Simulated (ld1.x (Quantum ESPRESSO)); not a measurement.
# Pseudopotential generation for Cu: RRKJ, PBE

Task: generate the file, and judge it by its errors in other configurations, its logarithmic derivatives, its ghosts and its cutoff.

Program: ld1.x (Quantum ESPRESSO) 7.5. Reference atom: PBE, scalar-relativistic, spherical and spin-unpolarised. All values are calculated.

## 1. Starting point

The settings as typed:

- element: copper (Cu, Z = 29)
- type: norm-conserving RRKJ (Kleinman–Bylander form)
- frozen core: [Ar]
- valence charge: 11
- reference configuration: 3d10 4s1 4p0
- partial waves: 4p (bound, empty): rc 3.40 bohr; 3d (bound): rc 1.15 bohr; 4s (bound): rc 2.45 bohr
- local potential: the s channel
- core correction: not asked for

The nodes and maxima of the atom's own shells, from an earlier all-electron run, set the scale for the radii.

All-electron outer shells of the reference configuration (PBE, scalar-relativistic, ld1.x):

```
shell  level (eV)  outermost node (bohr)  outermost maximum (bohr)
   3s     -114.70                   0.29                      0.61
   3p      -72.14                   0.26                      0.62
   3d       -5.04                      –                      0.60
   4s       -4.61                   0.89                      2.27
   4p       -0.70                   0.97                      3.65
```

## 2. Generating the potential

Input file Cu.in:

```
 &input
   title='Cu', zed=29., rel=1, dft='PBE', iswitch=3,
   config='[Ar] 3d10 4s1 4p0',
   nld=3, rlderiv=3.70, eminld=-2.0, emaxld=5.0, deld=0.02
 /
 &inputp
   pseudotype=2, tm=.false., lloc=0,
   nlcc=.false.,
   file_pseudopw='Cu.UPF', file_wfcaegen='ae.wfc', file_wfcncgen='nc.wfc', file_beta='beta', file_chi='chi'
 /
3
4P  2  1   0.00   0.00  3.40  3.40  0.0
3D  3  2  10.00   0.00  1.15  1.15  0.0
4S  1  0   1.00   0.00  2.45  2.45  0.0
 &test
   configts(1)='3d10 4s1 4p0'
 /
```

On the command line:

```bash
ld1.x < Cu.in > Cu.out
```

The output, Cu.out (without the banner and most projector matrices):

```text
     Program LD1 v.7.5
     --------------------------- All-electron run ----------------------------

     Cu
     scalar relativistic calculation

     atomic number is 29.00
     dft =PBE   lsd =0 sic =0 latt =0  beta=0.20 tr2=1.0E-14
     Exchange-correlation= PBE
                           (   1   4   3   4   0   0   0)
     mesh =1199 r(mesh) = 100.25372 a.u. xmin = -7.00 dx = 0.01250
     1 Ry =  13.60569312 eV, c = 137.03599908

     n l     nl                  e(Ry)          e(Ha)          e(eV)
     1 0     1S 1( 2.00)      -650.5489      -325.2745     -8851.1694
     2 0     2S 1( 2.00)       -78.0904       -39.0452     -1062.4738
     2 1     2P 1( 6.00)       -67.3965       -33.6983      -916.9763
     3 0     3S 1( 2.00)        -8.4305        -4.2153      -114.7030
     3 1     3P 1( 6.00)        -5.3024        -2.6512       -72.1430
     3 2     3D 1(10.00)        -0.3703        -0.1851        -5.0378
     4 0     4S 1( 1.00)        -0.3388        -0.1694        -4.6093
     4 1     4P 1( 0.00)        -0.0512        -0.0256        -0.6967

     final scf error:  5.3E-15 reached in  32 iterations

     Etot =   -3309.701531 Ry,   -1654.850765 Ha,  -45030.783357 eV

     Ekin =    3358.932341 Ry,    1679.466170 Ha,   45700.602648 eV
     Encl =   -7969.314771 Ry,   -3984.657386 Ha, -108428.051175 eV
     Eh   =    1435.751702 Ry,     717.875851 Ha,   19534.397054 eV
     Exc  =    -135.070802 Ry,     -67.535401 Ha,   -1837.731883 eV

     normalization and overlap integrals

     s(1S/1S) =  1.000000  <r> =   0.0521  <r2> =    0.0037  r(max) =   0.0341
     s(2S/2S) =  1.000000  <r> =   0.2352  <r2> =    0.0653  r(max) =   0.1960
     s(2P/2P) =  1.000000  <r> =   0.2064  <r2> =    0.0523  r(max) =   0.1585
     s(3S/3S) =  1.000000  <r> =   0.7119  <r2> =    0.5863  r(max) =   0.6112
     s(3P/3P) =  1.000000  <r> =   0.7494  <r2> =    0.6650  r(max) =   0.6189
     s(3D/3D) =  1.000000  <r> =   1.0474  <r2> =    1.5756  r(max) =   0.6036
     s(4S/4S) =  1.000000  <r> =   2.9362  <r2> =   10.2155  r(max) =   2.2710
     s(4P/4P) =  1.000000  <r> =   5.1791  <r2> =   33.4210  r(max) =   3.6517

     ------------------------ End of All-electron run ------------------------

     --------------------- Generating NC pseudopotential ---------------------

      Generating local pot.: lloc=0, matching radius rcloc =   2.4500

      Wfc   4P  rcut= 3.430  Estimated cut-off energy=       14.71 Ry
      This function has    0 nodes for 0 < r <    3.430

      Wfc   3D  rcut= 1.142  Estimated cut-off energy=      178.98 Ry
      This function has    0 nodes for 0 < r <    1.142

     ------------------- End of pseudopotential generation -------------------

     [... the all-electron block is printed once more ...]


     Computing logarithmic derivative in   3.72093
     Computing logarithmic derivative in   3.72093
     Computing the partial wave expansion
       no projector for channel:   0
     R is outside the sphere for l=    1 j= 0.00
     R is outside the sphere for l=    2 j= 0.00

     ---------------------- Testing the pseudopotential ----------------------

     Cu
     scalar relativistic calculation

     atomic number is 29.00   valence charge is 11.00
     dft =PBE   lsd =0 sic =0 latt =0  beta=0.20 tr2=1.0E-14
     mesh =1199 r(mesh) = 100.25372 xmin = -7.00 dx = 0.01250

     n l     nl             e AE (Ry)        e PS (Ry)    De AE-PS (Ry)
     3 2     3D   1(10.00)       -0.37027       -0.37027        0.00000
     1 0     4S   1( 1.00)       -0.33878       -0.33878        0.00000
     2 1     4P   1( 0.00)       -0.05121       -0.05121        0.00000

     eps = 4.3E-15  iter = 23

     Etot =   -3309.701531 Ry,   -1654.850765 Ha,  -45030.783357 eV
     Etotps =   -96.903585 Ry,     -48.451793 Ha,   -1318.440444 eV

     Ekin =     145.163934 Ry,      72.581967 Ha,    1975.055933 eV
     Encl =    -168.601091 Ry,     -84.300546 Ha,   -2293.934708 eV
     Ehrt =      97.496843 Ry,      48.748421 Ha,    1326.512125 eV
     Ecxc =     -15.682433 Ry,      -7.841216 Ha,    -213.370364 eV
     Epseu=    -155.280838 Ry,     -77.640419 Ha,   -2112.703430 eV

     ---------------------- End of pseudopotential test ----------------------
```

It took 2.5 s on 1 thread of Neoverse-V1, shared host. (Generation and the later configuration tests together.)

Partial waves on a coarse radial grid (AE all-electron, PS pseudo):

| r (bohr) | 4s AE | 4s PS | 3d AE | 3d PS |
| --- | --- | --- | --- | --- |
| 0.170 | 0.1503 | 0.0321 | 0.2941 | 0.0864 |
| 0.340 | -0.1023 | 0.0660 | 0.7465 | 0.4950 |
| 0.510 | -0.2508 | 0.1039 | 0.9500 | 0.9615 |
| 0.680 | -0.1906 | 0.1476 | 0.9606 | 1.0885 |
| 0.850 | -0.0376 | 0.1991 | 0.8856 | 0.9413 |
| 1.020 | 0.1292 | 0.2593 | 0.7859 | 0.7895 |
| 1.190 | 0.2766 | 0.3275 | 0.6871 | 0.6871 |
| 1.360 | 0.3946 | 0.4003 | 0.5977 | 0.5977 |
| 1.530 | 0.4832 | 0.4716 | 0.5198 | 0.5198 |
| 1.700 | 0.5458 | 0.5337 | 0.4529 | 0.4529 |
| 1.870 | 0.5869 | 0.5802 | 0.3956 | 0.3956 |
| 2.040 | 0.6104 | 0.6083 | 0.3466 | 0.3466 |
| 2.210 | 0.6200 | 0.6198 | 0.3044 | 0.3044 |
| 2.380 | 0.6188 | 0.6188 | 0.2681 | 0.2681 |
| 2.550 | 0.6092 | 0.6092 | 0.2366 | 0.2366 |
| 2.720 | 0.5933 | 0.5933 | 0.2092 | 0.2092 |
| 2.890 | 0.5728 | 0.5728 | 0.1852 | 0.1852 |
| 3.060 | 0.5490 | 0.5490 | 0.1643 | 0.1643 |
| 3.230 | 0.5231 | 0.5231 | 0.1459 | 0.1459 |
| 3.400 | 0.4958 | 0.4958 | 0.1297 | 0.1297 |
| 3.570 | 0.4680 | 0.4680 | 0.1154 | 0.1154 |
| 3.740 | 0.4401 | 0.4401 | 0.1028 | 0.1028 |
| 3.910 | 0.4126 | 0.4126 | 0.0917 | 0.0917 |
| 4.080 | 0.3857 | 0.3857 | 0.0818 | 0.0818 |
| 4.250 | 0.3597 | 0.3597 | 0.0730 | 0.0730 |
| 4.420 | 0.3348 | 0.3348 | 0.0653 | 0.0653 |

## 3. Transferability test

Input file Cu.test.in:

```
 &input
   title='Cu', zed=29., rel=1, dft='PBE', iswitch=2,
   config='[Ar] 3d10 4s1 4p0'
 /
 &test
   file_pseudo='Cu.UPF', nconf=8,
   configts(1)='3d10 4s1 4p0',
   configts(2)='3d10 4s0 4p0',
   configts(3)='3d9 4s0 4p0',
   configts(4)='3d8 4s0 4p0',
   configts(5)='3d9 4s1 4p0',
   configts(6)='3d9 4s1 4p1',
   configts(7)='3d7 4s0 4p0',
   configts(8)='3d9 4s2 4p0'
 /
```

On the command line:

```bash
ld1.x < Cu.test.in > Cu.test.out
```

Cu.test.out, the pseudopotential blocks, each with the warnings that came before it:

```text
     Warning: n=3, l=2 expected 0 nodes, found 1
     ---------------------- Testing the pseudopotential ----------------------

     Cu
     scalar relativistic calculation

     atomic number is 29.00   valence charge is 11.00
     dft =PBE   lsd =0 sic =0 latt =0  beta=0.20 tr2=1.0E-14
     mesh =1199 r(mesh) = 100.25372 xmin = -7.00 dx = 0.01250

     n l     nl             e AE (Ry)        e PS (Ry)    De AE-PS (Ry)
     3 2     3D   1(10.00)       -0.37027       -0.37027        0.00000
     1 0     4S   1( 1.00)       -0.33878       -0.33878        0.00000
     2 1     4P   1( 0.00)       -0.05121       -0.05121        0.00000

     eps = 2.9E-15  iter = 31

     Etot =   -3309.701531 Ry,   -1654.850765 Ha,  -45030.783357 eV
     Etotps =   -96.903585 Ry,     -48.451793 Ha,   -1318.440442 eV

     Ekin =     145.163934 Ry,      72.581967 Ha,    1975.055932 eV
     Encl =    -168.601091 Ry,     -84.300546 Ha,   -2293.934706 eV
     Ehrt =      97.496843 Ry,      48.748421 Ha,    1326.512123 eV
     Ecxc =     -15.682433 Ry,      -7.841216 Ha,    -213.370364 eV
     Epseu=    -155.280838 Ry,     -77.640419 Ha,   -2112.703427 eV

     ---------------------- End of pseudopotential test ----------------------

     ---------------------- Testing the pseudopotential ----------------------

     Cu
     [...]
     n l     nl             e AE (Ry)        e PS (Ry)    De AE-PS (Ry)
     3 2     3D   1(10.00)       -1.00387       -0.99777       -0.00610  !
     1 0     4S   1( 0.00)       -0.87409       -0.87307       -0.00101
     2 1     4P   1( 0.00)       -0.48142       -0.48097       -0.00044

     eps = 6.0E-15  iter = 14

     Etot =   -3309.102669 Ry,   -1654.551334 Ha,  -45022.635421 eV
     Etotps =   -96.304938 Ry,     -48.152469 Ha,   -1310.295431 eV
     dEtot_ae =       0.598862 Ry
     dEtot_ps =       0.598647 Ry,   Delta E=       0.000215 Ry

     [...]
     ---------------------- End of pseudopotential test ----------------------

     ---------------------- Testing the pseudopotential ----------------------

     Cu
     [...]
     n l     nl             e AE (Ry)        e PS (Ry)    De AE-PS (Ry)
     3 2     3D   1( 9.00)       -2.17762       -2.21445        0.03683  !
     1 0     4S   1( 0.00)       -1.64243       -1.64099       -0.00144
     2 1     4P   1( 0.00)       -1.12816       -1.11917       -0.00899  !

     eps = 4.9E-16  iter = 12

     Etot =   -3307.534761 Ry,   -1653.767381 Ha,  -45001.302955 eV
     Etotps =   -94.725719 Ry,     -47.362860 Ha,   -1288.809068 eV
     dEtot_ae =       2.166770 Ry
     dEtot_ps =       2.177866 Ry,   Delta E=      -0.011096 Ry

     [...]
     ---------------------- End of pseudopotential test ----------------------

     ---------------------- Testing the pseudopotential ----------------------

     Cu
     [...]
     n l     nl             e AE (Ry)        e PS (Ry)    De AE-PS (Ry)
     3 2     3D   1( 8.00)       -3.59499       -3.71492        0.11994  !
     1 0     4S   1( 0.00)       -2.53770       -2.56032        0.02262  !
     2 1     4P   1( 0.00)       -1.91536       -1.89830       -0.01707  !

     eps = 8.1E-15  iter = 11

     Etot =   -3304.666857 Ry,   -1652.333428 Ha,  -44962.283127 eV
     Etotps =   -91.781502 Ry,     -45.890751 Ha,   -1248.750957 eV
     dEtot_ae =       5.034674 Ry
     dEtot_ps =       5.122083 Ry,   Delta E=      -0.087409 Ry

     [...]
     ---------------------- End of pseudopotential test ----------------------

     ---------------------- Testing the pseudopotential ----------------------

     Cu
     [...]
     n l     nl             e AE (Ry)        e PS (Ry)    De AE-PS (Ry)
     3 2     3D   1( 9.00)       -1.38593       -1.41804        0.03211  !
     1 0     4S   1( 1.00)       -0.99920       -0.99672       -0.00248
     2 1     4P   1( 0.00)       -0.56486       -0.55937       -0.00549  !

     eps = 6.6E-15  iter = 29

     Etot =   -3308.850568 Ry,   -1654.425284 Ha,  -45019.205425 eV
     Etotps =   -96.039562 Ry,     -48.019781 Ha,   -1306.684812 eV
     dEtot_ae =       0.850962 Ry
     dEtot_ps =       0.864023 Ry,   Delta E=      -0.013061 Ry

     [...]
     ---------------------- End of pseudopotential test ----------------------

     ---------------------- Testing the pseudopotential ----------------------

     Cu
     [...]
     n l     nl             e AE (Ry)        e PS (Ry)    De AE-PS (Ry)
     3 2     3D   1( 9.00)       -0.85163       -0.89006        0.03843  !
     1 0     4S   1( 1.00)       -0.52491       -0.52485       -0.00006
     2 1     4P   1( 1.00)       -0.15499       -0.15321       -0.00178

     eps = 5.9E-15  iter = 29

     Etot =   -3309.200967 Ry,   -1654.600483 Ha,  -45023.972836 eV
     Etotps =   -96.386466 Ry,     -48.193233 Ha,   -1311.404682 eV
     dEtot_ae =       0.500564 Ry
     dEtot_ps =       0.517119 Ry,   Delta E=      -0.016555 Ry

     [...]
     ---------------------- End of pseudopotential test ----------------------

     ---------------------- Testing the pseudopotential ----------------------

     Cu
     [...]
     n l     nl             e AE (Ry)        e PS (Ry)    De AE-PS (Ry)
     3 2     3D   1( 7.00)       -5.21378       -5.42744        0.21365  !
     1 0     4S   1( 0.00)       -3.53893       -3.62768        0.08875  !
     2 1     4P   1( 0.00)       -2.81949       -2.79419       -0.02530  !

     eps = 4.2E-17  iter = 10

     Etot =   -3300.278327 Ry,   -1650.139164 Ha,  -44902.574139 eV
     Etotps =   -87.225357 Ry,     -43.612678 Ha,   -1186.761439 eV
     dEtot_ae =       9.423204 Ry
     dEtot_ps =       9.678228 Ry,   Delta E=      -0.255025 Ry

     [...]
     ---------------------- End of pseudopotential test ----------------------

     ---------------------- Testing the pseudopotential ----------------------

     Cu
     [...]
     n l     nl             e AE (Ry)        e PS (Ry)    De AE-PS (Ry)
     3 2     3D   1( 9.00)       -0.69958       -0.73190        0.03231  !
     1 0     4S   1( 2.00)       -0.42717       -0.42461       -0.00256
     2 1     4P   1( 0.00)       -0.08609       -0.08337       -0.00271

     eps = 5.1E-15  iter = 36

     Etot =   -3309.556741 Ry,   -1654.778371 Ha,  -45028.813395 eV
     Etotps =   -96.743210 Ry,     -48.371605 Ha,   -1316.258431 eV
     dEtot_ae =       0.144790 Ry
     dEtot_ps =       0.160375 Ry,   Delta E=      -0.015585 Ry

     [...]
     ---------------------- End of pseudopotential test ----------------------
```

Energies count from the reference configuration 3d10 4s1 4p0; the error is all-electron less pseudo. The frozen-core shift comes from a second all-electron run, not shown, with the core orbitals held at their reference shape; it is that run's ΔE less the relaxed one.

| valence configuration | charge | ΔE all-electron (eV) | error AE − PS (meV) | frozen-core shift (meV) |
| --- | --- | --- | --- | --- |
| 3d10 4s0 4p0 | +1 | 8.148 | +2.9 | +5.5 |
| 3d9 4s0 4p0 | +2 | 29.480 | -151 | +52 |
| 3d8 4s0 4p0 | +3 | 68.500 | -1189 | +461 |
| 3d9 4s1 4p0 | +1 | 11.578 | -178 | +49 |
| 3d9 4s1 4p1 | 0 | 6.811 | -225 | +55 |
| 3d7 4s0 4p0 | +4 | 128.209 | -3470 | +1694 |
| 3d9 4s2 4p0 | 0 | 1.970 | -212 | +58 |

## 4. Logarithmic derivatives

Taken from the files of the generation run. The phase is arctan(r·u′/u) with u = r·R, unwrapped, with energies in Ry. A pole is an energy at which the radial function vanishes at the test radius. The pseudo phase is shifted by a multiple of π to meet the all-electron one at the reference energy. Levels narrower than the energy grid can be missing from the poles. The last column is the largest difference on the grid between −1 and +1 Ry.

| channel | radius (bohr) | reference (Ry) | poles AE | poles PS | window around the reference with phases within 0.05 rad (Ry) | largest difference near zero (rad) |
| --- | --- | --- | --- | --- | --- | --- |
| s | 3.72 | -0.34 | 0.02, 3.27 | 0.02, 2.90 | below 1.0 | 0.028 |
| p | 3.72 | -0.05 | 0.67, 4.02 | 0.67, 4.04 | the whole range | 0.000 |
| d | 3.72 | -0.37 | -0.35, 1.85 | -0.35, 2.00 | below 0.5 | 0.105 |

Phases (rad) along the scan:

| E (Ry) | d AE | d PS | p AE | p PS |
| --- | --- | --- | --- | --- |
| -2.00 | 1.389 | 1.389 | 1.372 | 1.372 |
| -1.52 | 1.365 | 1.365 | 1.338 | 1.338 |
| -1.04 | 1.328 | 1.328 | 1.279 | 1.279 |
| -0.56 | 1.239 | 1.240 | 1.134 | 1.134 |
| -0.08 | -1.927 | -1.925 | 0.157 | 0.157 |
| 0.40 | -2.301 | -2.276 | -1.419 | -1.419 |
| 0.88 | -3.963 | -3.858 | -1.647 | -1.647 |
| 1.36 | -4.553 | -4.515 | -1.808 | -1.809 |
| 1.84 | -4.711 | -4.678 | -2.232 | -2.233 |
| 2.32 | -4.815 | -4.769 | -4.039 | -4.039 |
| 2.80 | -4.963 | -4.857 | -4.500 | -4.499 |
| 3.28 | -5.593 | -5.009 | -4.623 | -4.622 |
| 3.76 | -7.419 | -5.663 | -4.686 | -4.685 |
| 4.24 | -7.695 | -7.350 | -4.733 | -4.730 |
| 4.72 | -7.785 | -7.654 | -4.777 | -4.772 |

## 5. Plane-wave convergence, by spherical Bessel functions

This step uses the generator's waves and projectors in a separate script. Basis: spherical Bessel functions vanishing at 20 bohr, q² up to the cutoff; potential fixed at the reference.

All-electron valence levels (Ry): 4p -0.0512, 3d -0.3703, 4s -0.3388. The lowest levels of each channel (Ry) by cutoff; the last column sums, over occupied levels, occupation times the distance from the level at 400 Ry. A positive value at high cutoff is not a bound level.

| cutoff (Ry) | p #1 | d #1 | s #1 | f #1 | Σ f·Δε (mRy) |
| --- | --- | --- | --- | --- | --- |
| 8 | -0.0509 | 0.0632 | -0.3363 | 0.1122 | 4337.8 |
| 18 | -0.0511 | 0.0632 | -0.3382 | 0.1122 | 4336.0 |
| 30 | -0.0511 | 0.0632 | -0.3387 | 0.1122 | 4335.2 |
| 50 | -0.0511 | 0.0630 | -0.3388 | 0.1122 | 4332.9 |
| 70 | -0.0511 | 0.0596 | -0.3388 | 0.1122 | 4299.5 |
| 110 | -0.0511 | -0.3491 | -0.3388 | 0.1122 | 212.0 |
| 140 | -0.0511 | -0.3697 | -0.3388 | 0.1122 | 6.0 |
| 160 | -0.0511 | -0.3698 | -0.3388 | 0.1122 | 5.2 |
| 200 | -0.0511 | -0.3703 | -0.3388 | 0.1122 | 0.7 |
| 260 | -0.0511 | -0.3703 | -0.3388 | 0.1122 | 0.3 |
| 400 | -0.0511 | -0.3703 | -0.3388 | 0.1122 | 0.0 |

The sum stays within 10 mRy from 140 Ry and within 1 mRy from 200 Ry. The sum leaves out empty levels, which can need more. Ghost test: no level below the all-electron spectrum of its channel (p, d, s, f tested).

## 6. Summary of results

| quantity | value |
| --- | --- |
| cutoffs for 10 and 1 mRy, occupied levels | 140 Ry and 200 Ry |
| bound ghosts | none found |
| largest test error (AE − PS) | -3470 meV, for 3d7 4s0 4p0 |
| largest phase difference near zero energy, channels read | 0.105 rad |

In words: The worst unpolarised test, 3d7 4s0 4p0, is off by 3470 meV on 128.2 eV; by total energies transferability rates as poor. That test lies far up in energy; among those under 40 eV, nearer to bonding, the largest error is 225 meV. It counts as very hard, with 140 Ry needed at the looser tolerance. The slowest occupied level is 3d: taken alone it needs 140 Ry to come within 1 mRy, against 18 Ry for 4s. The Bessel-basis test finds no level below the valence levels. Near zero energy the largest phase difference among the channels read is 0.10 rad, in the d channel. All of this concerns the isolated atom, not yet a solid.
